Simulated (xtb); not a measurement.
# GFN1-xTB run of B2H4F2 (diborane 1,1-di F)

Aim: the vertical ionisation energy of B2H4F2 (diborane 1,1-di F) at GFN1-xTB, from 2 runs. 

Program for the calculation: xtb 6.7.1.

6 further runs of the same task are left out: 6 set aside as unsound or not needed.

### Step 1. The structure to begin with

B2H4F2 has 8 atoms, charge 0, and is taken as a singlet. The shape is that of a GFN2-xTB optimisation.

Bond lengths: B1–F2 1.329 Å, B1–F3 1.328 Å, B1–B5 1.812 Å, H4–B5 1.300 Å, B5–H6 1.169 Å, B5–H7 1.169 Å, B5–H8 1.301 Å. Some angles: F2–B1–F3 115.0°, F2–B1–B5 122.5°, F3–B1–B5 122.5°, B1–B5–H4 49.6°, B1–B5–H6 120.1°, B1–B5–H7 120.2°, B1–B5–H8 49.6°, H4–B5–H6 109.0°, H4–B5–H7 109.0°, H4–B5–H8 99.2°.

### Step 2. Energy and forces at GFN1-xTB

Contents of input.xyz:

```xyz
8
diborane 1,1-di F
B      0.53410    -0.61431     0.36083
F      1.34929    -1.36815    -0.36937
F      0.57629    -0.84574     1.66809
H      0.66739     0.73374     0.06438
B     -0.55310     0.63638    -0.37306
H     -1.25408     1.27729     0.30916
H     -0.55773     0.80499    -1.53019
H     -0.76217    -0.62421    -0.12984
```

Run with:

```console
$ xtb --gfn 1 --grad -- input.xyz > input.out 2> xtb.err
```

Standard output, shortened:

```text
* xtb version 6.7.1
[...]
          :  # basis functions                  24          :
[...]
          :  # electrons                        24          :
[...]
          :  Hamiltonian                  GFN1-xTB          :
[...]
          :  net charge                          0          :
          :  unpaired electrons                  0          :
[...]
   *** convergence criteria satisfied after 12 iterations ***
[...]
         ::                     SUMMARY                     ::
         :::::::::::::::::::::::::::::::::::::::::::::::::::::
         :: total energy             -15.250912179678 Eh    ::
         :: gradient norm              0.010829691536 Eh/a0 ::
         :: HOMO-LUMO gap              7.264825893103 eV    ::
         ::.................................................::
         :: SCC energy               -15.331638721066 Eh    ::
         :: -> electrostatic           0.043276218105 Eh    ::
         :: repulsion energy           0.082246071463 Eh    ::
         :: dispersion energy         -0.001519530075 Eh    ::
         :: halogen bond corr.         0.000000000000 Eh    ::
         :: add. restraining           0.000000000000 Eh    ::
         :: total charge               0.000000000000 e     ::
         :::::::::::::::::::::::::::::::::::::::::::::::::::::
[...]
        12        2.0000           -0.4802648             -13.0687 (HOMO)
        13                         -0.2132873              -5.8038 (LUMO)
[...]
     #   Z sym  total        # sym  WBO       # sym  WBO       # sym  WBO
 ---------------------------------------------------------------------------
     1   5 B    3.297 --     3 F    0.973     2 F    0.973     5 B    0.471
                             8 H    0.431     4 H    0.430
     2   9 F    1.102 --     1 B    0.973
     3   9 F    1.103 --     1 B    0.973
     4   1 H    1.023 --     5 B    0.532     1 B    0.430
     5   5 B    3.556 --     6 H    0.966     7 H    0.966     4 H    0.532
                             8 H    0.531     1 B    0.471
     6   1 H    0.991 --     5 B    0.966
     7   1 H    0.991 --     5 B    0.966
     8   1 H    1.023 --     5 B    0.531     1 B    0.431
 ---------------------------------------------------------------------------
[...]
          | TOTAL ENERGY              -15.250912179678 Eh   |
          | GRADIENT NORM               0.010829691536 Eh/α |
          | HOMO-LUMO GAP               7.264825893103 eV   |
           -------------------------------------------------
[...]
```

Standard error:

```text
normal termination of xtb
```

Wall time 0.025 s (1 thread of Intel Xeon Platinum 8488C (Sapphire Rapids), shared host).

### Step 3. The doublet cation at the same level

Contents of .CHRG:

```
1
```

Contents of .UHF:

```
1
```

Contents of coord:

```
$coord
      1.009302723163     -1.160877655619      0.681869877549  b
      2.549788562696     -2.585428797407     -0.698008138653  f
      1.089030268361     -1.598216972641      3.152233251227  f
      1.261184318314      1.386567646683      0.121660567903  h
     -1.045207519531      1.202583911189     -0.704981228053  b
     -2.369867738371      2.413728281723      0.584227728689  h
     -1.053956951488      1.521210633062     -2.891640018641  h
     -1.440292560406     -1.179585944253     -0.245362040021  h
$end
```

Run with:

```console
$ xtb coord --grad --json --gfn 1 > run.log 2> xtb.err
```

Standard output, shortened:

```text
* xtb version 6.7.1
[...]
          :  # basis functions                  24          :
[...]
          :  # electrons                        23          :
[...]
          :  Hamiltonian                  GFN1-xTB          :
[...]
          :  net charge                          1          :
          :  unpaired electrons                  1          :
[...]
   *** convergence criteria satisfied after 13 iterations ***
[...]
         ::                     SUMMARY                     ::
         :::::::::::::::::::::::::::::::::::::::::::::::::::::
         :: total energy             -14.631630437485 Eh    ::
         :: gradient norm              0.057556207121 Eh/a0 ::
         :: HOMO-LUMO gap              7.622078442133 eV    ::
         ::.................................................::
         :: SCC energy               -14.712356978870 Eh    ::
         :: -> electrostatic           0.177188983832 Eh    ::
         :: repulsion energy           0.082246071460 Eh    ::
         :: dispersion energy         -0.001519530075 Eh    ::
         :: halogen bond corr.         0.000000000000 Eh    ::
         :: add. restraining           0.000000000000 Eh    ::
         :: total charge               1.000000000000 e     ::
         :::::::::::::::::::::::::::::::::::::::::::::::::::::
[...]
        12        1.3833           -0.7543514             -20.5269 (HOMO)
        13                         -0.4742452             -12.9049 (LUMO)
[...]
          | TOTAL ENERGY              -14.631630437485 Eh   |
          | GRADIENT NORM               0.057556207121 Eh/α |
          | HOMO-LUMO GAP               7.622078442133 eV   |
           -------------------------------------------------
[...]
```

Standard error:

```text
normal termination of xtb
```

Run time: 0.025 s. Hardware: 1 thread of Intel Xeon Platinum 8488C (Sapphire Rapids), shared host.

### Step 4. What came out

At GFN1-xTB:

| quantity | value |
| --- | --- |
| singlet B2H4F2: total energy | -15.25091 Eh |
| singlet B2H4F2: dipole moment | 1.01 D |
| singlet B2H4F2: HOMO energy | -13.07 eV |
| singlet B2H4F2: LUMO energy | -5.80 eV |
| singlet B2H4F2: HOMO–LUMO gap | 7.26 eV |
| singlet B2H4F2: dispersion energy | -3.99 kJ/mol |
| singlet B2H4F2: largest force on an atom | 0.297 eV/Å |
| doublet cation: total energy | -14.63163 Eh |
| doublet cation: HOMO energy (partly filled) | -20.53 eV |
| doublet cation: LUMO energy | -12.90 eV |
| doublet cation: dispersion energy | -3.99 kJ/mol |
| doublet cation: largest force on an atom | 2.342 eV/Å |
| vertical ionisation energy (to the doublet cation) | 16.852 eV |

What this shows: The vertical ionisation energy comes to 16.85 eV (1626 kJ/mol). The largest force (singlet B2H4F2) is 0.30 eV/Å: the shape isn't a stationary point for this species at this level. xTB total energies overstate such differences by several eV unless an empirical shift is taken off; none is applied here. Mulliken charges (doublet cation) run from -0.20 on F2 to +0.65 on B1.
